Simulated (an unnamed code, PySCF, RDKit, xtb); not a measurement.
# Which structure has the formula C3H9ISn?, part 2 of 2

Given the formula C3H9ISn and nothing else, which arrangement of the atoms is the most stable in the gas at 1000 K, and what are its properties?

xtb, the unnamed code and PySCF; isolated molecules.

**11. c511a at CCSD(T)/def2-SVP**

input.yaml reads:

```yaml
crystal:
  periodic: [false, false, false]
  atoms:
    - {symbol: C, position_ang: [-1.779866, -2.618998, 0.978822]}
    - {symbol: C, position_ang: [-0.642337, -1.617640, 1.107024]}
    - {symbol: C, position_ang: [-2.497918, 0.968519, -0.555892]}
    - {symbol: I, position_ang: [-0.472805, -1.506514, -2.779724]}
    - {symbol: Sn, position_ang: [-0.651812, -0.120002, -0.446321]}
    - {symbol: H, position_ang: [-1.743797, -3.149950, 0.014595]}
    - {symbol: H, position_ang: [-1.734228, -3.379791, 1.775108]}
    - {symbol: H, position_ang: [-2.766419, -2.133860, 1.049842]}
    - {symbol: H, position_ang: [0.339659, -2.113373, 1.060020]}
    - {symbol: H, position_ang: [-0.682237, -1.075616, 2.066768]}
    - {symbol: H, position_ang: [0.716905, 0.916624, -0.404544]}
    - {symbol: H, position_ang: [-3.334103, 0.260094, -0.632601]}
    - {symbol: H, position_ang: [-2.493212, 1.615820, -1.443104]}
    - {symbol: H, position_ang: [-2.624282, 1.586399, 0.345244]}
basis:
  gaussian:
    orbitals: def2-SVP
correlation:
  method: ccsd_t
  frozen_orbitals: {H: 0, C: 1, Sn: 4, I: 4}
```

The run is started by

```bash
dft run input.yaml --threads 2 --pin off --max-ram 4350MiB --events-out events.jsonl --progress --plain --runs-dir runs
```

Output (excerpt; [...] marks lines left out):

```text
Warning: RAYON_NUM_THREADS=2 ignored (pool sized by the plan → 2); use --threads N
Functional definition: HF
  name "HF"
[...]
1584 factors; integrals over basis functions are off by at most 1.6e-3 eV
[...]
mean field -17110.40354921 eV, -628.7957325853 hartree, gradient 1.6e-6 eV, S^2 0.000000; 0 other end points of the search recorded, 0 dependent functions left out
11 core orbitals not correlated: weight in the atoms' cores, before any rotation towards them, 1.000 or more for the frozen orbitals, at most 0.000 for the correlated occupied ones
reference -17110.40354921 eV, -628.7957325853 hartree; 26, 26 occupied and 102, 102 virtual orbitals, 1584 factors
second order -18.27562645 eV of doubles, -0.00000000 eV of singles
cycle   1  -19.41848068 eV  change    -1.1e0 eV  update   9.3e-2
[...]
cycle   7  -20.00997173 eV  change    8.2e-6 eV  update   6.3e-5
perturbative correction -0.58071446 eV, -0.0213408629 hartree
Total energy: -17130.99423540 eV, -629.5524263461 hartree
```

It took 74 s on 2 threads of Arm Neoverse V1, shared host; peak memory 1.3 GiB.

**12. The ranking**

Energies in kcal/mol from c553a; G adds the thermal terms to the CCSD(T)/def2-SVP + MP2/def2-TZVPP - MP2/def2-SVP energy. The columns left of the relaxed level are at the tight-binding geometries.

```csv
label,SMILES,spin,GFN2-xTB,HF/STO-3G,r2SCAN-D4/def2-SVP,PBE0-D3(BJ)/def2-SVP,HF/def2-SVP,MP2/def2-SVP,CCSD(T)/def2-SVP + MP2/def2-TZVPP - MP2/def2-SVP,G,share at equilibrium,T1
c553a,[CH3][Sn]([CH3])([CH3])[I],singlet,0.0,0.0,0.0,0.0,0.0,0.0,0.0,0.0,99.0 %,0.007
c511b,C[CH2][Sn@H]([CH3])[I],singlet,-7.2,11.9,7.6,7.4,7.0,7.8,10.9,10.2,0.6 %,0.007
c511a,C[CH2][Sn@H]([CH3])[I],singlet,-7.5,12.3,7.2,6.8,7.0,7.3,10.3,10.9,0.4 %,0.007
```

Lowest found: c553a, `[CH3][Sn]([CH3])([CH3])[I]`, a singlet of point group C3v. Bond lengths: C1–Sn5 2.146 Å, C2–Sn5 2.146 Å, C3–Sn5 2.146 Å, I4–Sn5 2.725 Å, C1–H6 1.099 Å, C1–H7 1.099 Å, C1–H8 1.100 Å, C2–H9 1.099 Å, C2–H10 1.099 Å, C2–H11 1.100 Å, C3–H12 1.099 Å, C3–H13 1.099 Å, C3–H14 1.100 Å. Some angles: C1–Sn5–C2 112.9°, C1–Sn5–C3 112.9°, C1–Sn5–I4 105.8°, C2–Sn5–C3 112.9°, C2–Sn5–I4 105.8°, C3–Sn5–I4 105.8°, Sn5–C1–H6 109.7°, Sn5–C1–H7 109.7°, Sn5–C1–H8 110.0°, Sn5–C2–H9 109.7°.

```xyz
14

C    -2.7918   -2.0919    1.1875
C     0.5668   -1.0492    0.5306
C    -2.1797    0.8762   -0.7138
I    -1.4584   -2.5409   -2.4500
Sn   -1.4665   -1.0701   -0.1566
H    -2.4212   -3.1100    1.3692
H    -3.7953   -2.1499    0.7442
H    -2.8484   -1.5506    2.1436
H     1.2109   -0.5949   -0.2346
H     0.9042   -2.0777    0.7182
H     0.6432   -0.4672    1.4611
H    -1.5079    1.3152   -1.4640
H    -3.1880    0.7919   -1.1415
H    -2.2141    1.5310    0.1696
```

**13. Density, orbitals and dipole (PBE0/def2-SVPD)**

input.yaml reads:

```yaml
crystal:
  periodic: [false, false, false]
  atoms:
    - {symbol: C, position_ang: [-2.791803, -2.091948, 1.187490]}
    - {symbol: C, position_ang: [0.566798, -1.049211, 0.530638]}
    - {symbol: C, position_ang: [-2.179678, 0.876181, -0.713781]}
    - {symbol: I, position_ang: [-1.458377, -2.540915, -2.450048]}
    - {symbol: Sn, position_ang: [-1.466511, -1.070109, -0.156596]}
    - {symbol: H, position_ang: [-2.421176, -3.109981, 1.369223]}
    - {symbol: H, position_ang: [-3.795272, -2.149901, 0.744243]}
    - {symbol: H, position_ang: [-2.848402, -1.550581, 2.143566]}
    - {symbol: H, position_ang: [1.210880, -0.594880, -0.234556]}
    - {symbol: H, position_ang: [0.904177, -2.077703, 0.718152]}
    - {symbol: H, position_ang: [0.643191, -0.467188, 1.461107]}
    - {symbol: H, position_ang: [-1.507945, 1.315171, -1.464011]}
    - {symbol: H, position_ang: [-3.188013, 0.791872, -1.141481]}
    - {symbol: H, position_ang: [-2.214068, 1.531032, 0.169593]}
basis:
  gaussian: {orbitals: def2-SVPD}
hamiltonian: {xc: pbe0}
output: {forces: true, orbitals: {seedname: orbitals}}
```

The run is started by

```bash
dft run input.yaml --threads 2 --pin off --max-ram 4350MiB --events-out events.jsonl --progress --plain --runs-dir runs
```

Output (excerpt; [...] marks lines left out):

```text
Warning: RAYON_NUM_THREADS=2 ignored (pool sized by the plan → 2); use --threads N
Functional definition: PBE0
  name "PBE0"
[...]
2185 factors; integrals over basis functions are off by at most 1.3e-3 eV
[...]
mean field -17185.99913974 eV, -631.5738192968 hartree, gradient 2.2e-5 eV, S^2 0.000000; 0 other end points of the search recorded, 0 dependent functions left out
[...]
Atom 9 at     0.904177    -2.077703     0.718152 Å, force     0.006776     0.037530     0.002225 eV/Å
Atom 10 at     0.643191    -0.467188     1.461107 Å, force     0.013871    -0.022060    -0.029762 eV/Å
Atom 11 at    -1.507945     1.315171    -1.464011 Å, force    -0.029963     0.004027     0.023372 eV/Å
Atom 12 at    -3.188013     0.791872    -1.141481 Å, force     0.028411     0.022219     0.012456 eV/Å
Atom 13 at    -2.214068     1.531032     0.169593 Å, force    -0.004430    -0.008856    -0.038340 eV/Å
Dipole moment:    -0.002079     0.372674     0.581097 e Å
```

Run time: 14 s. Hardware: 2 threads of Arm Neoverse V1, shared host; peak memory 0.74 GiB.

**14. Frequencies after a tight-binding relaxation (GFN2-xTB)**

start.xyz reads:

```xyz
14
c553a
C     -2.791803    -2.091948     1.187490
C      0.566798    -1.049211     0.530638
C     -2.179678     0.876181    -0.713781
I     -1.458377    -2.540915    -2.450048
Sn    -1.466511    -1.070109    -0.156596
H     -2.421176    -3.109981     1.369223
H     -3.795272    -2.149901     0.744243
H     -2.848402    -1.550581     2.143566
H      1.210880    -0.594880    -0.234556
H      0.904177    -2.077703     0.718152
H      0.643191    -0.467188     1.461107
H     -1.507945     1.315171    -1.464011
H     -3.188013     0.791872    -1.141481
H     -2.214068     1.531032     0.169593
```

The run is started by

```bash
xtb start.xyz --gfn 2 --ohess tight
```

Output (excerpt; [...] marks lines left out):

```text
[...]
         ::                     SUMMARY                     ::
         :::::::::::::::::::::::::::::::::::::::::::::::::::::
         :: total energy             -16.929884691015 Eh    ::
         :: gradient norm              0.000033986740 Eh/a0 ::
         :: HOMO-LUMO gap              3.483112386203 eV    ::
         ::.................................................::
         :: SCC energy               -17.103576913272 Eh    ::
         :: -> isotropic ES            0.008139111341 Eh    ::
         :: -> anisotropic ES          0.002390966226 Eh    ::
         :: -> anisotropic XC          0.002345519545 Eh    ::
         :: -> dispersion             -0.009691706801 Eh    ::
         :: repulsion energy           0.173692222258 Eh    ::
         :: add. restraining           0.000000000000 Eh    ::
         :: total charge               0.000000000000 e     ::
         :::::::::::::::::::::::::::::::::::::::::::::::::::::
[...]
          | TOTAL ENERGY              -16.929884691384 Eh   |
          | TOTAL ENTHALPY            -16.812172864653 Eh   |
          | TOTAL FREE ENERGY         -16.862166659141 Eh   |
          | GRADIENT NORM               0.000033814757 Eh/α |
[...]
```

**15. Electronic excitations (TD-CAM-B3LYP/def2-SVPD)**

An in-house driver calls PySCF's response routines at TD-CAM-B3LYP/def2-SVPD; it has no typed input.

Output:

```text
coarse grid: 53840 points
cycle   1  E = -626.9154401344  dE = -5.094e+01  |g| = 4.372e+00  |ddm| = 1.826e+01
cycle   2  E = -586.7440615405  dE =  4.017e+01  |g| = 1.419e+01  |ddm| = 1.142e+02
cycle   3  E = -630.9983773413  dE = -4.425e+01  |g| = 1.595e+00  |ddm| = 1.139e+02
cycle   4  E = -631.5130648241  dE = -5.147e-01  |g| = 6.243e-01  |ddm| = 3.585e+00
cycle   5  E = -631.6033932400  dE = -9.033e-02  |g| = 1.104e-01  |ddm| = 1.437e+00
cycle   6  E = -631.6072326902  dE = -3.839e-03  |g| = 4.357e-02  |ddm| = 1.981e-01
cycle   7  E = -631.6078115809  dE = -5.789e-04  |g| = 5.525e-03  |ddm| = 8.993e-02
cycle   8  E = -631.6078224793  dE = -1.090e-05  |g| = 2.204e-03  |ddm| = 1.550e-02
cycle   9  E = -631.6078241672  dE = -1.688e-06  |g| = 5.525e-04  |ddm| = 5.414e-03
final grid: 110064 points
cycle  10  E = -631.6076899667  dE = -7.325e-08  |g| = 5.351e-04  |ddm| = 3.285e-03
cycle  11  E = -631.6076899673  dE = -6.683e-10  |g| = 5.420e-04  |ddm| = 1.634e-03
cycle  12  E = -631.6076900467  dE = -7.939e-08  |g| = 2.572e-05  |ddm| = 7.980e-04
cycle  13  E = -631.6076900469  dE = -2.090e-10  |g| = 1.039e-05  |ddm| = 6.482e-05
converged SCF energy = -631.6076900469

Static polarisability (au): isotropic 115.672, principal 108.640 108.642 129.735

Singlet excitations
state   eV       nm        f      main configurations
  1   5.2267    237.2   0.02258   H->L 0.87
  2   5.2267    237.2   0.02256   H-1->L 0.87
  3   6.5903    188.1   0.09140   H->L+1 0.74, H->L+4 0.09
  4   6.5904    188.1   0.09143   H-1->L+1 0.74, H-1->L+4 0.09
  5   6.9220    179.1   0.35122   H-2->L 0.65, H->L+3 0.09, H-1->L+2 0.09
  6   7.0618    175.6   0.03775   H-3->L 0.54, H-3->L+1 0.25, H-1->L+4 0.09
  7   7.0620    175.6   0.03780   H-4->L 0.54, H-4->L+1 0.25, H->L+4 0.09
  8   7.2593    170.8   0.02428   H->L+4 0.46, H-4->L 0.21

Triplet excitations (Tamm-Dancoff, eV): 4.8166 4.8166 5.6988
```

The roots found:

```csv
excited state,energy (eV),strength
1,5.227,0.0226
2,5.227,0.0226
3,6.590,0.0914
4,6.590,0.0914
5,6.922,0.3512
6,7.062,0.0377
7,7.062,0.0378
8,7.259,0.0243
```

**16. The cation at the same geometry (PBE0/def2-SVPD)**

Changes to input.yaml since step 13:

```diff
@@ -19,3 +19,4 @@
   gaussian: {orbitals: def2-SVPD}
+total_charge: 1
+magnetization: {spin_polarized: true, initial_magnetization: 1}
 hamiltonian: {xc: pbe0}
-output: {forces: true, orbitals: {seedname: orbitals}}
```

The run is started by

```bash
dft run input.yaml --threads 2 --pin off --max-ram 4350MiB --events-out events.jsonl --progress --plain --runs-dir runs
```

Output:

```text
Warning: RAYON_NUM_THREADS=2 ignored (pool sized by the plan → 2); use --threads N
Functional definition: PBE0
  name "PBE0"
  parameter a = 0.25
  parameter kappa = 0.804
  parameter beta = 0.06672455060314922
  exchange = (1 - a)*pbe_x(kappa = kappa, mu = beta*pi^2/3) + a*exact_x
  correlation = pbe_c(beta = beta)
1947 factors; their error is unknown
mean field evaluation 1: about -17157.5363 eV, gradient 6.1e1 eV
mean field evaluation 2: about -17135.0556 eV, gradient 7.9e1 eV
mean field evaluation 4: about -17176.6185 eV, gradient 5.7e0 eV
mean field evaluation 8: about -17176.8047 eV, gradient 3.2e-1 eV
mean field evaluation 16: about -17176.9822 eV, gradient 1.2e-3 eV
mean field evaluation 32: about -17176.9822 eV, gradient 1.1e-1 eV
mean field evaluation 64: about -17176.9823 eV, gradient 1.3e-3 eV
```

Wall time 5 min (2 threads of Arm Neoverse V1, shared host).

Time ran out before the run finished.

**17. The anion at the same geometry (PBE0/def2-SVPD)**

input.yaml reads:

```yaml
crystal:
  periodic: [false, false, false]
  atoms:
    - symbol: C
      position_ang: [-2.791803, -2.091948, 1.187490]
    - symbol: C
      position_ang: [0.566798, -1.049211, 0.530638]
    - symbol: C
      position_ang: [-2.179678, 0.876181, -0.713781]
    - symbol: I
      position_ang: [-1.458377, -2.540915, -2.450048]
    - symbol: Sn
      position_ang: [-1.466511, -1.070109, -0.156596]
    - symbol: H
      position_ang: [-2.421176, -3.109981, 1.369223]
    - symbol: H
      position_ang: [-3.795272, -2.149901, 0.744243]
    - symbol: H
      position_ang: [-2.848402, -1.550581, 2.143566]
    - symbol: H
      position_ang: [1.210880, -0.594880, -0.234556]
    - symbol: H
      position_ang: [0.904177, -2.077703, 0.718152]
    - symbol: H
      position_ang: [0.643191, -0.467188, 1.461107]
    - symbol: H
      position_ang: [-1.507945, 1.315171, -1.464011]
    - symbol: H
      position_ang: [-3.188013, 0.791872, -1.141481]
    - symbol: H
      position_ang: [-2.214068, 1.531032, 0.169593]
basis:
  gaussian:
    orbitals: def2-SVPD
total_charge: -1
magnetization:
  spin_polarized: true
  initial_magnetization: 1
hamiltonian:
  xc: {name: PBE0}
scf:
  lower_state_search: "off"
```

The run is started by

```bash
dft run input.yaml --threads 2 --pin off --max-ram 4350MiB --events-out events.jsonl --progress --plain --runs-dir runs
```

Output (excerpt; [...] marks lines left out):

```text
Warning: RAYON_NUM_THREADS=2 ignored (pool sized by the plan → 2); use --threads N
Functional definition: PBE0
  name "PBE0"
[...]
1947 factors; their error is unknown
[...]
mean field -17185.34029252 eV, -631.5496071082 hartree, gradient 5.4e-6 eV, S^2 0.751409; 0 other end points of the search recorded, 0 dependent functions left out
reference -17185.34034767 eV, -631.5496091349 hartree; 38, 37 occupied and 161, 162 virtual orbitals, 1947 factors
Total energy: -17185.34034767 eV, -631.5496091349 hartree
Checks for a lower state left out: stability, starts, cluster_reference, orbital_swaps, neighbouring_geometries, increment
```

Run time: 12 s. Hardware: 2 threads of Arm Neoverse V1, shared host; peak memory 0.82 GiB.

Parent less the species with the added electron: -0.66 eV. The extra electron isn't bound at this geometry, so the number measures the basis, not the molecule.

**18. The triplet at the same geometry (PBE0/def2-SVPD)**

input.yaml reads:

```yaml
crystal:
  periodic: [false, false, false]
  atoms:
    - {symbol: C, position_ang: [-2.791803, -2.091948, 1.187490]}
    - {symbol: C, position_ang: [0.566798, -1.049211, 0.530638]}
    - {symbol: C, position_ang: [-2.179678, 0.876181, -0.713781]}
    - {symbol: I, position_ang: [-1.458377, -2.540915, -2.450048]}
    - {symbol: Sn, position_ang: [-1.466511, -1.070109, -0.156596]}
    - {symbol: H, position_ang: [-2.421176, -3.109981, 1.369223]}
    - {symbol: H, position_ang: [-3.795272, -2.149901, 0.744243]}
    - {symbol: H, position_ang: [-2.848402, -1.550581, 2.143566]}
    - {symbol: H, position_ang: [1.210880, -0.594880, -0.234556]}
    - {symbol: H, position_ang: [0.904177, -2.077703, 0.718152]}
    - {symbol: H, position_ang: [0.643191, -0.467188, 1.461107]}
    - {symbol: H, position_ang: [-1.507945, 1.315171, -1.464011]}
    - {symbol: H, position_ang: [-3.188013, 0.791872, -1.141481]}
    - {symbol: H, position_ang: [-2.214068, 1.531032, 0.169593]}
basis:
  gaussian:
    orbitals: def2-SVPD
magnetization:
  spin_polarized: true
  initial_magnetization: 2
hamiltonian:
  xc: {name: PBE0}
```

The run is started by

```bash
dft run input.yaml --threads 2 --pin off --max-ram 4350MiB --events-out events.jsonl --progress --plain --runs-dir runs
```

Output:

```text
Warning: RAYON_NUM_THREADS=2 ignored (pool sized by the plan → 2); use --threads N
Functional definition: PBE0
  name "PBE0"
  parameter a = 0.25
  parameter kappa = 0.804
  parameter beta = 0.06672455060314922
  exchange = (1 - a)*pbe_x(kappa = kappa, mu = beta*pi^2/3) + a*exact_x
  correlation = pbe_c(beta = beta)
1947 factors; their error is unknown
mean field evaluation 1: about -17164.6703 eV, gradient 5.4e1 eV
mean field evaluation 2: about -17139.0552 eV, gradient 7.8e1 eV
mean field evaluation 4: about -17180.6851 eV, gradient 5.3e0 eV
mean field evaluation 8: about -17180.8580 eV, gradient 2.8e-1 eV
mean field evaluation 16: about -17181.0388 eV, gradient 2.7e-3 eV
mean field evaluation 32: about -17181.0388 eV, gradient 5.5e-3 eV
mean field evaluation 64: about -17181.0388 eV, gradient 6.3e-3 eV
```

Run time: 5 min. Hardware: 2 threads of Arm Neoverse V1, shared host.

Time ran out before the run finished.

**19. Results**

What follows sums up all 2 parts.

| quantity | value |
| --- | --- |
| lowest structure found | [CH3][Sn]([CH3])([CH3])[I], singlet, C3v |
| next finalist | C[CH2][Sn@H]([CH3])[I], singlet, 10.2 kcal/mol higher in G |
| share at equilibrium, among the finalists | 99.0 % |
| funnel | 36 starts, 36 minima at GFN2-xTB, 11 screening runs, 6 relaxed, 3 ranked |
| harmonic wavenumbers, lowest and highest (PBE0-D3(BJ)/def2-SVP) | 83 and 3200 cm⁻¹ |
| rotational constants, same geometry | 0.07944, 0.02341, 0.02341 cm⁻¹ |
| dipole moment (PBE0/def2-SVPD) | 3.32 D |
| HOMO energy (PBE0/def2-SVPD) | -7.09 eV |
| LUMO energy (PBE0/def2-SVPD) | -0.65 eV |
| HOMO–LUMO gap (PBE0/def2-SVPD) | 6.44 eV |
| lowest excitation (TD-CAM-B3LYP/def2-SVPD) | 5.23 eV (f = 0.023) |
| lowest triplet excitation, same level, Tamm-Dancoff | 4.82 eV |
| vertical electron affinity | -0.66 eV (unbound: the value depends on the basis) |

**Reading.** The lowest structure found is `[CH3][Sn]([CH3])([CH3])[I]`. The margin of 10.2 kcal/mol over the next finalist is beyond the usual error of the last level; it says nothing of structures that weren't ranked. HF/STO-3G, r2SCAN-D4/def2-SVP, PBE0-D3(BJ)/def2-SVP, HF/def2-SVP and MP2/def2-SVP already put its bonding pattern lowest among the structures in one piece; GFN2-xTB favours the singlet C[CH](C)[SnH2][I] (c149a, not a finalist). Spin-orbit coupling, which matters for elements this heavy, is left out. 2 minima inside the window were never screened. The search is not exhaustive (a finite list of starts, one conformer a finalist), so a lower isomer can't be ruled out. Patterns outside the rules of the enumeration were met only by chance. The lowest isomer need not be the one that is made and kept in a bottle, which depends on barriers.
